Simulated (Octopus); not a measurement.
# NbSClF2 (SMILES [F][Nb]([F])(=[S])[Cl]): a chain of runs, part 2 of 4

Octopus 16.4.

## 3. Energy and gradient at PBE (scalar, in the pseudopotentials, pseudodojo_pbesol potentials, box margin 4.99998 angstrom, extra states 0, grid spacing 0.195002 angstrom, mix field default) (run 2)

On the command line:

```bash
$ OMP_NUM_THREADS=1 octopus > gs.log
```

The program printed:

```text
Version                : 16.4
************************** Calculation Mode **************************
Input: [CalculationMode = gs]
Input: [SpinComponents = unpolarized]
******************************* Space ********************************
Octopus will run in 3 dimension(s).
Octopus will treat the system as periodic in 0 dimension(s).
Input: [AllElectronType = no]
Input: [PseudopotentialSet = pseudodojo_pbesol]
Reading Coordinates from Coordinates block
****************************** Species *******************************
  Species 'F'
    type             : pseudopotential
    file format      : UPF2
    valence charge   : 7.0
    atomic number    :   9
    form on file     : kleinman-bylander
    lmax             : 2
    llocal           : -1
    projectors per l : 2
    total projectors : 6
    application form : kleinman-bylander
    orbitals         :  4
    bound orbitals   :  4
  Species 'Nb'
    type             : pseudopotential
    file format      : UPF2
    valence charge   : 13.0
    atomic number    :  41
    form on file     : kleinman-bylander
    lmax             : 2
    llocal           : -1
    projectors per l : 2
    total projectors : 6
    application form : kleinman-bylander
    orbitals         : 10
    bound orbitals   : 10
  Species 'S'
    type             : pseudopotential
    file format      : UPF2
    valence charge   : 6.0
    atomic number    :  16
    form on file     : kleinman-bylander
    lmax             : 2
    llocal           : -1
    projectors per l : 2
    total projectors : 6
    application form : kleinman-bylander
    orbitals         :  4
    bound orbitals   :  4
  Species 'Cl'
    type             : pseudopotential
    file format      : UPF2
    valence charge   : 7.0
    atomic number    :  17
    form on file     : kleinman-bylander
    lmax             : 2
    llocal           : -1
    projectors per l : 2
    total projectors : 6
    application form : kleinman-bylander
    orbitals         :  4
    bound orbitals   :  4
***************************** Symmetries *****************************
Symmetry elements : (sigma)
Symmetry group    : Cs
Input: [CurvMethod = curv_affine]
Input: [DerivativesStencil = stencil_star]
Input: [SmearingFunction = semiconducting]
Input: [SymmetrizeDensity = no]
******************************* States *******************************
Total electronic charge  =       40.000
Number of states         =       20
States block-size        =        4
************************** Parallelization ***************************
Info: Octopus will run in *serial*
******************************** Grid ********************************
Simulation Box:
  Type = minimum
  Radius  [A] =   5.000
Main mesh:
  Spacing [A] = ( 0.195, 0.195, 0.195)    volume/point [A^3] =      0.00742
  # inner mesh =     144984
  # total mesh =     197206
  Grid Cutoff [eV] =   988.884100    Grid Cutoff [Ry] =    72.681647
Input: [StatesPack = yes]
** Warning:
**   The XCFunctional that you selected does not match the one used
**   to generate the pseudopotentials.
Input: [StatesOrthogonalization = cholesky_serial]
**************************** Theory Level ****************************
Input: [TheoryLevel = kohn_sham]
Exchange-correlation:
  Exchange
    Perdew, Burke & Ernzerhof (GGA)
  Correlation
    Perdew, Burke & Ernzerhof (GGA)
****************************** Hartree *******************************
Input: [DressedOrbitals = no]
The chosen Poisson solver is 'interpolating scaling functions'
Input: [FilterPotentials = filter_TS]
Info: Pseudopotential for F
  Radii for localized parts:
    local part     =  1.2 A
    non-local part =  1.3 A
    orbitals       =  3.5 A
Info: Pseudopotential for Nb
  Radii for localized parts:
    local part     =  1.3 A
    non-local part =  1.2 A
    orbitals       =  6.4 A
Info: Pseudopotential for S
  Radii for localized parts:
    local part     =  1.1 A
    non-local part =  1.3 A
    orbitals       =  4.6 A
Info: Pseudopotential for Cl
  Radii for localized parts:
    local part     =  1.2 A
    non-local part =  1.4 A
    orbitals       =  4.2 A
Input: [RelativisticCorrection = non_relativistic]
Input: [DFTULevel = dft_u_none]
Input: [MagneticConstrain = 0]
****************** Approximate memory requirements *******************
Mesh
  global  :       1.5 MiB
  local   :       6.0 MiB
  total   :       7.5 MiB
States
  real    :      30.1 MiB (par_kpoints + par_states + par_domains)
  complex :      60.2 MiB (par_kpoints + par_states + par_domains)
Info: Generating external potential
      done.
Input: [InteractionTiming = timing_exact]
Info: Octopus initialization completed.
Info: Starting calculation mode.
Info: Allocating ground state wave-functions
      Block       1 contains       4 states:       1 -       4
      Block       2 contains       4 states:       5 -       8
      Block       3 contains       4 states:       9 -      12
      Block       4 contains       4 states:      13 -      16
      Block       5 contains       4 states:      17 -      20
Info: Ground-state allocation done.
**************************** Eigensolver *****************************
Input: [Eigensolver = cg]
Input: [Preconditioner = pre_filter]
Input: [PreconditionerFilterFactor = 0.5000]
Input: [SubspaceDiagonalization = standard]
Input: [MixField = potential] (what to mix during SCF cycles)
Input: [MixingScheme = broyden]
Info: Mixing uses    4 steps and restarts after   20 steps.
Input: [LCAOStart = lcao_states]
Input: [LCAOScaleFactor = 1.000]
Input: [LCAOMaximumOrbitalRadius = 10.58 A]
Info: Double-precision storage for     6 extra orbitals will be allocated.
Info: Unnormalized total charge =     39.998485
Info: Renormalized total charge =     40.000000
Info: Setting up Hamiltonian.
Info: Performing initial LCAO calculation with     26 orbitals.
Info: Getting Hamiltonian matrix elements.
Eigenvalues [eV]
 #st  Spin   Eigenvalue      Occupation
   1   --   -59.313756       2.000000
   2   --   -36.656369       2.000000
   3   --   -36.274875       2.000000
   4   --   -35.769485       2.000000
   5   --   -31.535052       2.000000
   6   --   -31.015525       2.000000
   7   --   -21.679895       2.000000
   8   --   -18.598504       2.000000
   9   --   -14.096458       2.000000
  10   --   -14.033977       2.000000
  11   --   -13.658259       2.000000
  12   --   -13.621742       2.000000
  13   --   -13.537915       2.000000
  14   --   -13.309302       2.000000
  15   --   -10.263687       2.000000
  16   --    -9.704216       2.000000
  17   --    -9.532944       2.000000
  18   --    -8.876389       2.000000
  19   --    -8.411754       2.000000
  20   --    -8.316654       2.000000
Info: Ground-state restart information will be written to 'restart/gs'.
Info: SCF using real wavefunctions.
Info: Starting SCF iteration.
*********************** SCF CYCLE ITER #    1 ************************
 etot  = -3.77054533E+03 abs_ev   =  4.51E+00 rel_ev   =  5.50E-03
 ediff =        1.39E+02 abs_dens =  5.43E+00 rel_dens =  1.36E-01
Converged eigenvectors: 0
#  State  Eigenvalue [eV]  Occupation    Error
      1      -59.324420    2.000000   ( 4.9E-03)
      2      -36.704600    2.000000   ( 1.4E-02)
      3      -36.331070    2.000000   ( 1.7E-02)
      4      -35.819482    2.000000   ( 1.5E-02)
      5      -31.575240    2.000000   ( 1.3E-02)
      6      -31.044347    2.000000   ( 1.4E-02)
      7      -21.715357    2.000000   ( 1.6E-02)
      8      -18.668148    2.000000   ( 2.5E-02)
  [output of 3 eigenvalues skipped: maximum error = 3.8E-02]
     12      -13.771248    2.000000   ( 3.2E-02)
     13      -13.690801    2.000000   ( 3.0E-02)
     14      -13.446479    2.000000   ( 3.3E-02)
     15      -10.423996    2.000000   ( 3.0E-02)
     16       -9.825473    2.000000   ( 2.4E-02)
     17       -9.613346    2.000000   ( 1.9E-02)
     18       -9.100788    2.000000   ( 4.2E-02)
     19       -8.593652    2.000000   ( 2.8E-02)
     20       -8.467134    2.000000   ( 2.9E-02)
                                                                     ^
*********************** SCF CYCLE ITER #    2 ************************
 etot  = -3.91815994E+03 abs_ev   =  8.53E+00 rel_ev   =  1.03E-02
 ediff =        5.42E+00 abs_dens =  4.27E+00 rel_dens =  1.07E-01
Converged eigenvectors: 0
#  State  Eigenvalue [eV]  Occupation    Error
      1      -64.023841    2.000000   ( 1.4E-02)
      2      -40.437533    2.000000   ( 5.7E-02)
      3      -40.279649    2.000000   ( 5.6E-02)
      4      -40.110496    2.000000   ( 3.0E-02)
      5      -30.200080    2.000000   ( 2.3E-02)
      6      -29.927608    2.000000   ( 2.6E-02)
      7      -21.763784    2.000000   ( 1.5E-02)
      8      -17.457487    2.000000   ( 2.7E-02)
  [output of 3 eigenvalues skipped: maximum error = 3.8E-02]
     12      -12.464057    2.000000   ( 3.3E-02)
     13      -12.293942    2.000000   ( 3.3E-02)
     14      -11.789679    2.000000   ( 2.2E-02)
     15      -10.921824    2.000000   ( 2.5E-02)
     16      -10.011131    2.000000   ( 2.7E-02)
     17       -9.695466    2.000000   ( 1.7E-02)
     18       -8.671616    2.000000   ( 3.9E-02)
     19       -7.937232    2.000000   ( 3.3E-02)
     20       -7.866688    2.000000   ( 3.3E-02)
                                                                     ^
[eigenvalue tables of the cycles between left out]
*********************** SCF CYCLE ITER #    3 ************************
 etot  = -3.86108729E+03 abs_ev   =  2.31E+01 rel_ev   =  2.86E-02
 ediff =        2.10E+00 abs_dens =  5.63E-01 rel_dens =  1.41E-02
*********************** SCF CYCLE ITER #    4 ************************
 etot  = -3.77482077E+03 abs_ev   =  2.38E+01 rel_ev   =  3.05E-02
 ediff =        3.17E+00 abs_dens =  9.68E-01 rel_dens =  2.42E-02
*********************** SCF CYCLE ITER #    5 ************************
 etot  = -3.79104925E+03 abs_ev   =  3.62E+00 rel_ev   =  4.60E-03
 ediff =        5.96E-01 abs_dens =  4.80E-01 rel_dens =  1.20E-02
*********************** SCF CYCLE ITER #    6 ************************
 etot  = -3.82451026E+03 abs_ev   =  6.49E+00 rel_ev   =  8.18E-03
 ediff =        1.23E+00 abs_dens =  4.01E-01 rel_dens =  1.00E-02
*********************** SCF CYCLE ITER #    7 ************************
 etot  = -3.78608243E+03 abs_ev   =  9.18E+00 rel_ev   =  1.17E-02
 ediff =        1.41E+00 abs_dens =  4.71E-01 rel_dens =  1.18E-02
*********************** SCF CYCLE ITER #    8 ************************
 etot  = -3.79000785E+03 abs_ev   =  1.92E+00 rel_ev   =  2.44E-03
 ediff =        1.44E-01 abs_dens =  5.59E-02 rel_dens =  1.40E-03
*********************** SCF CYCLE ITER #    9 ************************
 etot  = -3.79509529E+03 abs_ev   =  1.04E+00 rel_ev   =  1.32E-03
 ediff =        1.87E-01 abs_dens =  6.87E-02 rel_dens =  1.72E-03
*********************** SCF CYCLE ITER #   10 ************************
 etot  = -3.79408997E+03 abs_ev   =  3.38E-01 rel_ev   =  4.30E-04
 ediff =        3.69E-02 abs_dens =  1.29E-02 rel_dens =  3.23E-04
*********************** SCF CYCLE ITER #   11 ************************
 etot  = -3.79410092E+03 abs_ev   =  4.07E-02 rel_ev   =  5.18E-05
 ediff =        4.02E-04 abs_dens =  1.54E-03 rel_dens =  3.85E-05
*********************** SCF CYCLE ITER #   12 ************************
 etot  = -3.79404602E+03 abs_ev   =  2.59E-03 rel_ev   =  3.29E-06
 ediff =        2.02E-03 abs_dens =  1.32E-03 rel_dens =  3.31E-05
*********************** SCF CYCLE ITER #   13 ************************
 etot  = -3.79420970E+03 abs_ev   =  4.06E-02 rel_ev   =  5.16E-05
 ediff =        6.02E-03 abs_dens =  2.17E-03 rel_dens =  5.43E-05
*********************** SCF CYCLE ITER #   14 ************************
 etot  = -3.79432403E+03 abs_ev   =  1.06E-02 rel_ev   =  1.35E-05
 ediff =        4.20E-03 abs_dens =  1.63E-03 rel_dens =  4.08E-05
*********************** SCF CYCLE ITER #   15 ************************
 etot  = -3.79430099E+03 abs_ev   =  8.46E-03 rel_ev   =  1.08E-05
 ediff =        8.47E-04 abs_dens =  2.53E-04 rel_dens =  6.33E-06
*********************** SCF CYCLE ITER #   16 ************************
 etot  = -3.79425603E+03 abs_ev   =  1.03E-02 rel_ev   =  1.31E-05
 ediff =        1.65E-03 abs_dens =  5.34E-04 rel_dens =  1.33E-05
*********************** SCF CYCLE ITER #   17 ************************
 etot  = -3.79424197E+03 abs_ev   =  2.48E-03 rel_ev   =  3.15E-06
 ediff =        5.17E-04 abs_dens =  1.78E-04 rel_dens =  4.44E-06
*********************** SCF CYCLE ITER #   18 ************************
 etot  = -3.79424874E+03 abs_ev   =  2.18E-03 rel_ev   =  2.77E-06
 ediff =        2.49E-04 abs_dens =  7.87E-05 rel_dens =  1.97E-06
*********************** SCF CYCLE ITER #   19 ************************
 etot  = -3.79424092E+03 abs_ev   =  1.72E-03 rel_ev   =  2.19E-06
 ediff =        2.87E-04 abs_dens =  9.65E-05 rel_dens =  2.41E-06
*********************** SCF CYCLE ITER #   20 ************************
 etot  = -3.79424112E+03 abs_ev   =  4.11E-04 rel_ev   =  5.23E-07
 ediff =        7.43E-06 abs_dens =  1.42E-05 rel_dens =  3.55E-07
Converged eigenvectors: 0
#  State  Eigenvalue [eV]  Occupation    Error
      1      -61.981225    2.000000   ( 6.2E-07)
      2      -38.670306    2.000000   ( 4.4E-07)
      3      -38.379258    2.000000   ( 2.7E-07)
      4      -38.045404    2.000000   ( 7.3E-07)
      5      -29.067861    2.000000   ( 3.3E-07)
      6      -28.787146    2.000000   ( 4.8E-07)
      7      -20.947547    2.000000   ( 9.1E-07)
      8      -17.029005    2.000000   ( 4.1E-07)
  [output of 3 eigenvalues skipped: maximum error = 6.4E-07]
     12      -11.411881    2.000000   ( 1.2E-07)
     13      -11.221408    2.000000   ( 1.1E-07)
     14      -10.782217    2.000000   ( 2.7E-07)
     15      -10.090157    2.000000   ( 4.6E-07)
     16       -9.204500    2.000000   ( 1.3E-07)
     17       -8.988758    2.000000   ( 5.7E-07)
     18       -8.157326    2.000000   ( 1.5E-06)
     19       -7.367705    2.000000   ( 3.1E-07)
     20       -7.341691    2.000000   ( 3.3E-07)
                                                                     ^
Info: restarting mixing.
*********************** SCF CYCLE ITER #   21 ************************
 etot  = -3.79424231E+03 abs_ev   =  3.01E-04 rel_ev   =  3.82E-07
 ediff =        4.38E-05 abs_dens =  1.37E-05 rel_dens =  3.43E-07
Converged eigenvectors: 0
#  State  Eigenvalue [eV]  Occupation    Error
      1      -61.981239    2.000000   ( 5.5E-07)
      2      -38.670319    2.000000   ( 3.7E-07)
      3      -38.379272    2.000000   ( 2.3E-07)
      4      -38.045419    2.000000   ( 6.0E-07)
      5      -29.067872    2.000000   ( 2.3E-07)
      6      -28.787158    2.000000   ( 8.9E-08)
      7      -20.947556    2.000000   ( 7.8E-08)
      8      -17.028995    2.000000   ( 3.3E-07)
  [output of 3 eigenvalues skipped: maximum error = 3.9E-07]
     12      -11.411891    2.000000   ( 9.5E-08)
     13      -11.221418    2.000000   ( 1.0E-07)
     14      -10.782227    2.000000   ( 1.9E-07)
     15      -10.090166    2.000000   ( 2.2E-07)
     16       -9.204507    2.000000   ( 1.9E-07)
     17       -8.988766    2.000000   ( 3.1E-07)
     18       -8.157322    2.000000   ( 9.3E-07)
     19       -7.367699    2.000000   ( 1.2E-07)
     20       -7.341687    2.000000   ( 1.2E-07)
                                                                     ^
Info: SCF converged in   21 iterations
** Warning:
**   Some of the states are not fully converged!
Info: Number of matrix-vector products:       4461
Octopus emitted 2 warnings.
```

Wall time 43 s (1 thread of Intel Xeon 6975P-C (Granite Rapids), shared host); peak memory 0.17 GiB.

Runs 3 to 4 aren't shown in full; the table further down has their settings and results.

[end of part 2 of 4]
